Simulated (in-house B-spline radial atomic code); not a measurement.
# Lu²⁺ in a hard spherical wall

Wanted: the cost of confining Lu²⁺, radius by radius. More than one configuration is followed.

The numbers are computed with in-house B-spline radial atomic code version 1 (non-relativistic PBE, spin-polarised, spherical fractional occupations, point nucleus, basis-set limit), except any that are marked as measured or tabulated.

## Step 1: Starting point

| Quantity | Value |
| --- | --- |
| element | lutetium (Z = 71) |
| charge | +2 |
| electrons | 69 |
| configuration | [Xe] 4f14 6s1 |
| Hamiltonian | non-relativistic |
| nucleus | point |

The outer shells:

[Xe] 4f14 6s1
```
[Xe] core
4f [↑↓][↑↓][↑↓][↑↓][↑↓][↑↓][↑↓]
6s [↑ ]
```

Where spins are not typed, each open shell is filled with up spins first.

Settings of the run:

```ini
Z = 71
electrons = 69.0
configuration = [Xe] 4f14 6s1
hamiltonian = nr
method = pbe,pbe
spin_polarised = True
```

The reference is known from an earlier run: -13854.873389 hartree in all. Up to eight levels, counted from the top:

| orbital | occupation | energy (eV) | <r> (bohr) |
| --- | --- | --- | --- |
| 4d down | 5 | -211.05 | 0.5501 |
| 5s up | 1 | -68.075 | 1.274 |
| 5s down | 1 | -67.960 | 1.272 |
| 5p up | 3 | -47.162 | 1.428 |
| 5p down | 3 | -46.992 | 1.423 |
| 4f up | 7 | -32.569 | 0.6903 |
| 4f down | 7 | -32.532 | 0.6892 |
| 6s up | 1 | -16.801 | 3.262 |

## Step 2: Wall at 4.88 bohr, configuration [Xe] 4f14 6s1

The settings differ from step 1 so:

```diff
@@ -6 +6,2 @@
 spin_polarised = True
+wall_radius = 4.88
```

The program writes no log. Results of the run, from its result record (rounded, main fields):

```text
{
  "status": "converged",
  "scf [iteration, energy, orbital gradient]": [
    [1, -13852.8814223, 0.89],
    [2, -13853.6935735, 0.242],
    [3, -13854.3450344, 0.124],
    [4, -13854.602489, 0.0866],
    [5, -13853.5400958, 0.204],
    [6, -13854.7845771, 0.0176],
    [7, -13854.794429, 0.000383],
    [8, -13854.794431, 5.36e-05],
    [9, -13854.7944311, 3.64e-06],
    [10, -13854.7944311, 2.59e-07]
  ],
  "energy [hartree]": {"total": -13854.7944311, "kinetic": 13851.5789076, "nuclear": -32954.3549681, "coulomb": 5533.94450344, "xc": -285.962874076},
  "orbitals [hartree, bohr; first row names the columns]": [
    ["name", "occ", "eps", "<r>"],
    ["1s up", 1.0, -2149.1653, 0.021344],
    ["1s down", 1.0, -2149.1646, 0.021344],
    ["2s up", 1.0, -350.20456, 0.090358],
    ["2s down", 1.0, -350.20412, 0.090358],
    ["2p up", 3.0, -335.02072, 0.076485],
    ["2p down", 3.0, -335.02029, 0.076485],
    ["3s up", 1.0, -79.112126, 0.23048],
    ["3s down", 1.0, -79.111851, 0.23048],
    ["3p up", 3.0, -72.153879, 0.22041],
    ["3p down", 3.0, -72.153579, 0.22041],
    ["3d up", 5.0, -59.188845, 0.19387],
    ["3d down", 5.0, -59.188521, 0.19387],
    ["4s up", 1.0, -15.717466, 0.51742],
    ["4s down", 1.0, -15.71681, 0.51741],
    ["4p up", 3.0, -12.869038, 0.52676],
    ["4p down", 3.0, -12.868314, 0.52674],
    ["4d up", 5.0, -7.7140852, 0.55013],
    ["4d down", 5.0, -7.7131721, 0.55008],
    ["5s up", 1.0, -2.4620583, 1.2755],
    ["5s down", 1.0, -2.4563285, 1.2731],
    ["5p up", 3.0, -1.6951862, 1.4317],
    ["5p down", 3.0, -1.6868862, 1.4254],
    ["4f up", 7.0, -1.1549735, 0.69103],
    ["4f down", 7.0, -1.1530309, 0.68962],
    ["6s up", 1.0, -0.52123166, 2.7726]
  ],
  "sum_r [bohr^k]": {"-1": 464.1458, "1": 37.6579, "2": 41.51336},
  "pressure [GPa]": 10.64999,
  "energy_minus_base [hartree]": 0.0789574183
}
```

It took 0.08 s on 1 thread, shared host.

energy_minus_base is the energy less that of the reference run. pressure is −dE/dV on the wall, from the slope of the orbitals there.

## Step 3: Wall at 2.58 bohr, configuration [Xe] 4f14 6s1

The settings differ from step 2 so:

```diff
@@ -6,2 +6,2 @@
 spin_polarised = True
-wall_radius = 4.88
+wall_radius = 2.58
```

Result record:

```text
{
  "status": "converged",
  "scf [iteration, energy, orbital gradient]": [
    [1, -13849.9655617, 0.888],
    [2, -13851.5813673, 0.18],
    [3, -13851.8024566, 0.0492],
    [4, -13851.8416926, 0.0272],
    [5, -13851.8099158, 0.0419],
    [6, -13851.8490319, 0.0126],
    [7, -13851.8537994, 0.000109],
    [8, -13851.8537999, 9.34e-06],
    [9, -13851.8537999, 4.97e-07]
  ],
  "energy [hartree]": {"total": -13851.8537999, "kinetic": 13864.0910235, "nuclear": -32999.4449624, "coulomb": 5570.35895789, "xc": -286.858818883},
  "orbitals [hartree, bohr; first row names the columns]": [
    ["name", "occ", "eps", "<r>"],
    ["1s up", 1.0, -2148.5505, 0.021344],
    ["1s down", 1.0, -2148.547, 0.021344],
    ["2s up", 1.0, -349.62027, 0.09036],
    ["2s down", 1.0, -349.61798, 0.09036],
    ["2p up", 3.0, -334.43188, 0.076487],
    ["2p down", 3.0, -334.42953, 0.076488],
    ["3s up", 1.0, -78.553567, 0.2305],
    ["3s down", 1.0, -78.551364, 0.2305],
    ["3p up", 3.0, -71.59394, 0.22043],
    ["3p down", 3.0, -71.591644, 0.22043],
    ["3d up", 5.0, -58.625938, 0.19389],
    ["3d down", 5.0, -58.623704, 0.19389],
    ["4s up", 1.0, -15.175335, 0.51772],
    ["4s down", 1.0, -15.170929, 0.51766],
    ["4p up", 3.0, -12.327919, 0.5272],
    ["4p down", 3.0, -12.323189, 0.52711],
    ["4d up", 5.0, -7.1765379, 0.55124],
    ["4d down", 5.0, -7.1710173, 0.55105],
    ["5s up", 1.0, -2.0216311, 1.2396],
    ["5s down", 1.0, -2.003323, 1.2371],
    ["5p up", 3.0, -1.218104, 1.3217],
    ["5p down", 3.0, -1.1971398, 1.318],
    ["4f up", 7.0, -0.63643747, 0.68883],
    ["4f down", 7.0, -0.62791333, 0.68689],
    ["6s up", 1.0, 1.6162357, 1.5952]
  ],
  "sum_r [bohr^k]": {"-1": 464.7809, "1": 35.73556, "2": 33.11924},
  "pressure [GPa]": 2184.574,
  "energy_minus_base [hartree]": 3.01958866
}
```

Run time: 0.07 s. Hardware: 1 thread, shared host.

## Step 4: Wall at 4.88 bohr, configuration [Xe] 4f14 6f1

Settings of the run:

```ini
Z = 71
electrons = 69.0
configuration = [Xe] 4f14 6f1
hamiltonian = nr
method = pbe,pbe
spin_polarised = True
wall_radius = 4.88
```

Result record:

```text
{
  "status": "converged",
  "scf [iteration, energy, orbital gradient]": [
    [1, -13851.3437873, 0.89],
    [2, -13852.1876289, 0.24],
    [3, -13852.822822, 0.122],
    [4, -13853.070522, 0.0843],
    [5, -13852.0681691, 0.199],
    [6, -13853.243614, 0.0174],
    [7, -13853.2531619, 0.000355],
    [8, -13853.2531638, 4.08e-05],
    [9, -13853.2531639, 2.35e-06],
    [10, -13853.2531639, 5.28e-08]
  ],
  "energy [hartree]": {"total": -13853.2531639, "kinetic": 13852.440413, "nuclear": -32955.568473, "coulomb": 5535.90907442, "xc": -286.034178382},
  "orbitals [hartree, bohr; first row names the columns]": [
    ["name", "occ", "eps", "<r>"],
    ["1s up", 1.0, -2149.1431, 0.021344],
    ["1s down", 1.0, -2149.1432, 0.021344],
    ["2s up", 1.0, -350.1757, 0.090357],
    ["2s down", 1.0, -350.17565, 0.090357],
    ["2p up", 3.0, -334.99294, 0.076485],
    ["2p down", 3.0, -334.99297, 0.076485],
    ["3s up", 1.0, -79.078852, 0.23048],
    ["3s down", 1.0, -79.076634, 0.23048],
    ["3p up", 3.0, -72.120688, 0.22041],
    ["3p down", 3.0, -72.118697, 0.22041],
    ["3d up", 5.0, -59.155798, 0.19387],
    ["3d down", 5.0, -59.154392, 0.19386],
    ["4s up", 1.0, -15.689353, 0.51747],
    ["4s down", 1.0, -15.687269, 0.51749],
    ["4p up", 3.0, -12.841042, 0.52681],
    ["4p down", 3.0, -12.839033, 0.52684],
    ["4d up", 5.0, -7.6861873, 0.55019],
    ["4d down", 5.0, -7.6842785, 0.55023],
    ["5s up", 1.0, -2.4419981, 1.2784],
    ["5s down", 1.0, -2.4324635, 1.2749],
    ["5p up", 3.0, -1.6780836, 1.4342],
    ["5p down", 3.0, -1.6649005, 1.4299],
    ["4f up", 7.0, -1.1278282, 0.69264],
    ["4f down", 7.0, -1.1249011, 0.69113],
    ["6f up", 1.0, 1.024, 2.7147]
  ],
  "sum_r [bohr^k]": {"-1": 464.1629, "1": 37.64917, "2": 42.02375},
  "pressure [GPa]": 58.60237,
  "energy_minus_base [hartree]": 1.62022465
}
```

It took 0.08 s on 1 thread, shared host.

## Step 5: Wall at 2.58 bohr, configuration [Xe] 4f14 6f1

The settings differ from step 4 so:

```diff
@@ -6,2 +6,2 @@
 spin_polarised = True
-wall_radius = 4.88
+wall_radius = 2.58
```

Result record:

```text
{
  "status": "converged",
  "scf [iteration, energy, orbital gradient]": [
    [1, -13845.9931263, 0.889],
    [2, -13847.6939256, 0.174],
    [3, -13847.8778217, 0.0542],
    [4, -13847.9005486, 0.0221],
    [5, -13847.8961623, 0.0194],
    [6, -13847.9008172, 0.0116],
    [7, -13847.9047674, 0.000161],
    [8, -13847.9047685, 1.35e-05],
    [9, -13847.9047685, 1.07e-07]
  ],
  "energy [hartree]": {"total": -13847.9047685, "kinetic": 13865.0020293, "nuclear": -33000.0567257, "coulomb": 5574.0753305, "xc": -286.925402569},
  "orbitals [hartree, bohr; first row names the columns]": [
    ["name", "occ", "eps", "<r>"],
    ["1s up", 1.0, -2148.5188, 0.021344],
    ["1s down", 1.0, -2148.5188, 0.021344],
    ["2s up", 1.0, -349.56154, 0.090358],
    ["2s down", 1.0, -349.56108, 0.090358],
    ["2p up", 3.0, -334.37742, 0.076485],
    ["2p down", 3.0, -334.37717, 0.076485],
    ["3s up", 1.0, -78.481504, 0.23051],
    ["3s down", 1.0, -78.471339, 0.2305],
    ["3p up", 3.0, -71.521781, 0.22044],
    ["3p down", 3.0, -71.512541, 0.22043],
    ["3d up", 5.0, -58.553168, 0.19389],
    ["3d down", 5.0, -58.546501, 0.19388],
    ["4s up", 1.0, -15.123467, 0.51784],
    ["4s down", 1.0, -15.117686, 0.51787],
    ["4p up", 3.0, -12.276426, 0.52736],
    ["4p down", 3.0, -12.270536, 0.52737],
    ["4d up", 5.0, -7.1257685, 0.55156],
    ["4d down", 5.0, -7.1190691, 0.55149],
    ["5s up", 1.0, -1.9965378, 1.2401],
    ["5s down", 1.0, -1.9726383, 1.2399],
    ["5p up", 3.0, -1.1936405, 1.3215],
    ["5p down", 3.0, -1.1695973, 1.3214],
    ["4f up", 7.0, -0.58957704, 0.692],
    ["4f down", 7.0, -0.57817589, 0.69051],
    ["6f up", 1.0, 5.5912587, 1.4349]
  ],
  "sum_r [bohr^k]": {"-1": 464.7895, "1": 35.64101, "2": 32.85745},
  "pressure [GPa]": 2844.692,
  "energy_minus_base [hartree]": 6.96862005
}
```

Run time: 0.07 s. Hardware: 1 thread, shared host.

## Step 6: Wall at 4.88 bohr, configuration [Kr] 4d9 4f14 5s2 5p6 6s1 6f1

Settings of the run:

```ini
Z = 71
electrons = 69.0
configuration = [Kr] 4d9 4f14 5s2 5p6 6s1 6f1
hamiltonian = nr
method = pbe,pbe
spin_polarised = True
wall_radius = 4.88
```

Result record:

```text
{
  "status": "converged",
  "scf [iteration, energy, orbital gradient]": [
    [1, -13843.322845, 0.89],
    [2, -13842.7579409, 0.392],
    [3, -13845.3533611, 0.148],
    [4, -13845.7549518, 0.0702],
    [5, -13845.3930811, 0.139],
    [6, -13845.8720226, 0.0111],
    [7, -13845.874983, 7.59e-05],
    [8, -13845.8749831, 1.45e-05],
    [9, -13845.8749831, 3.77e-06],
    [10, -13845.8749831, 4.29e-07]
  ],
  "energy [hartree]": {"total": -13845.8749831, "kinetic": 13845.3433712, "nuclear": -32906.4377624, "coulomb": 5500.28465069, "xc": -285.065242515},
  "orbitals [hartree, bohr; first row names the columns]": [
    ["name", "occ", "eps", "<r>"],
    ["1s up", 1.0, -2149.85, 0.021344],
    ["1s down", 1.0, -2149.8489, 0.021344],
    ["2s up", 1.0, -350.87919, 0.09035],
    ["2s down", 1.0, -350.85215, 0.090349],
    ["2p up", 3.0, -335.70427, 0.076479],
    ["2p down", 3.0, -335.6837, 0.076477],
    ["3s up", 1.0, -79.668327, 0.23045],
    ["3s down", 1.0, -79.653668, 0.23042],
    ["3p up", 3.0, -72.715089, 0.22037],
    ["3p down", 3.0, -72.69983, 0.22034],
    ["3d up", 5.0, -59.770763, 0.19378],
    ["3d down", 5.0, -59.748806, 0.19377],
    ["4s up", 1.0, -16.236365, 0.5162],
    ["4s down", 1.0, -16.184523, 0.51641],
    ["4p up", 3.0, -13.384376, 0.52513],
    ["4p down", 3.0, -13.333074, 0.5254],
    ["4d up", 5.0, -8.2204814, 0.5469],
    ["4d down", 4.0, -8.1704377, 0.54742],
    ["4f up", 7.0, -1.6073786, 0.65852],
    ["4f down", 7.0, -1.5668551, 0.66048],
    ["5s up", 1.0, -2.7166161, 1.2477],
    ["5s down", 1.0, -2.694862, 1.2447],
    ["5p up", 3.0, -1.920436, 1.386],
    ["5p down", 3.0, -1.895164, 1.38],
    ["6s up", 1.0, -0.59690886, 2.7345],
    ["6f up", 1.0, 0.91552598, 2.7158]
  ],
  "sum_r [bohr^k]": {"-1": 463.471, "1": 38.98522, "2": 47.62809},
  "pressure [GPa]": 63.79591,
  "energy_minus_base [hartree]": 8.99840548
}
```

Run time: 0.08 s. Hardware: 1 thread, shared host.

## Step 7: Wall at 2.58 bohr, configuration [Kr] 4d9 4f14 5s2 5p6 6s1 6f1

The settings differ from step 6 so:

```diff
@@ -6,2 +6,2 @@
 spin_polarised = True
-wall_radius = 4.88
+wall_radius = 2.58
```

Result record:

```text
{
  "status": "converged",
  "scf [iteration, energy, orbital gradient]": [
    [1, -13837.0797323, 0.888],
    [2, -13837.9409353, 0.251],
    [3, -13838.828207, 0.0829],
    [4, -13838.9956736, 0.0442],
    [5, -13838.8850348, 0.0788],
    [6, -13839.0363221, 0.0104],
    [7, -13839.0394809, 7.56e-05],
    [8, -13839.039481, 3.58e-06],
    [9, -13839.039481, 2.15e-07]
  ],
  "energy [hartree]": {"total": -13839.039481, "kinetic": 13862.8466965, "nuclear": -32963.8109486, "coulomb": 5548.11206836, "xc": -286.187297296},
  "orbitals [hartree, bohr; first row names the columns]": [
    ["name", "occ", "eps", "<r>"],
    ["1s up", 1.0, -2149.0592, 0.021344],
    ["1s down", 1.0, -2149.0553, 0.021344],
    ["2s up", 1.0, -350.10898, 0.090352],
    ["2s down", 1.0, -350.07983, 0.09035],
    ["2p up", 3.0, -334.93117, 0.076481],
    ["2p down", 3.0, -334.90855, 0.076478],
    ["3s up", 1.0, -78.925354, 0.23048],
    ["3s down", 1.0, -78.900851, 0.23044],
    ["3p up", 3.0, -71.970051, 0.2204],
    ["3p down", 3.0, -71.945586, 0.22037],
    ["3d up", 5.0, -59.020629, 0.19382],
    ["3d down", 5.0, -58.991582, 0.1938],
    ["4s up", 1.0, -15.527935, 0.51661],
    ["4s down", 1.0, -15.468653, 0.51678],
    ["4p up", 3.0, -12.677344, 0.52573],
    ["4p down", 3.0, -12.618188, 0.52593],
    ["4d up", 5.0, -7.5180048, 0.54834],
    ["4d down", 4.0, -7.4587374, 0.54864],
    ["4f up", 7.0, -0.92932445, 0.66618],
    ["4f down", 7.0, -0.87499515, 0.66713],
    ["5s up", 1.0, -2.1544282, 1.2253],
    ["5s down", 1.0, -2.1088278, 1.2246],
    ["5p up", 3.0, -1.3351094, 1.3069],
    ["5p down", 3.0, -1.2888734, 1.3049],
    ["6s up", 1.0, 1.5064377, 1.6037],
    ["6f up", 1.0, 5.4254614, 1.4334]
  ],
  "sum_r [bohr^k]": {"-1": 464.279, "1": 36.18343, "2": 34.34819},
  "pressure [GPa]": 3757.231,
  "energy_minus_base [hartree]": 15.8339075
}
```

It took 0.07 s on 1 thread, shared host.

## Step 8: Results

| configuration | radius (bohr) | energy above the free system (eV) | pressure (GPa) | highest level (eV) |
| --- | --- | --- | --- | --- |
| [Xe] 4f14 6s1 | 4.88 | 2.149 | 10.6 | -14.183 (6s up) |
| [Xe] 4f14 6s1 | 2.58 | 82.167 | 2185 | 43.980 (6s up) |
| [Xe] 4f14 6f1 | 4.88 | 44.089 | 58.6 | 27.864 (6f up) |
| [Xe] 4f14 6f1 | 2.58 | 189.63 | 2845 | 152.15 (6f up) |
| [Kr] 4d9 4f14 5s2 5p6 6s1 6f1 | 4.88 | 244.86 | 63.8 | 24.913 (6f up) |
| [Kr] 4d9 4f14 5s2 5p6 6s1 6f1 | 2.58 | 430.86 | 3757 | 147.63 (6f up) |

**Reading.** For [Xe] 4f14 6s1 the energy above the free reference is 2.149 eV at 4.88 bohr and 82.167 eV at 2.58 bohr, where the electrons press on it with 2185 GPa. Its highest level passes zero between 4.88 and 2.58 bohr; in smaller spheres the level is positive, pushed up by confinement, and the wall keeps the electron in. Of [Xe] 4f14 6s1 and [Xe] 4f14 6f1, the first stays lower at every radius that both share. At 2.58 bohr the lowest of all 3 is [Xe] 4f14 6s1. A hard wall is a crude model of an atom's surroundings.
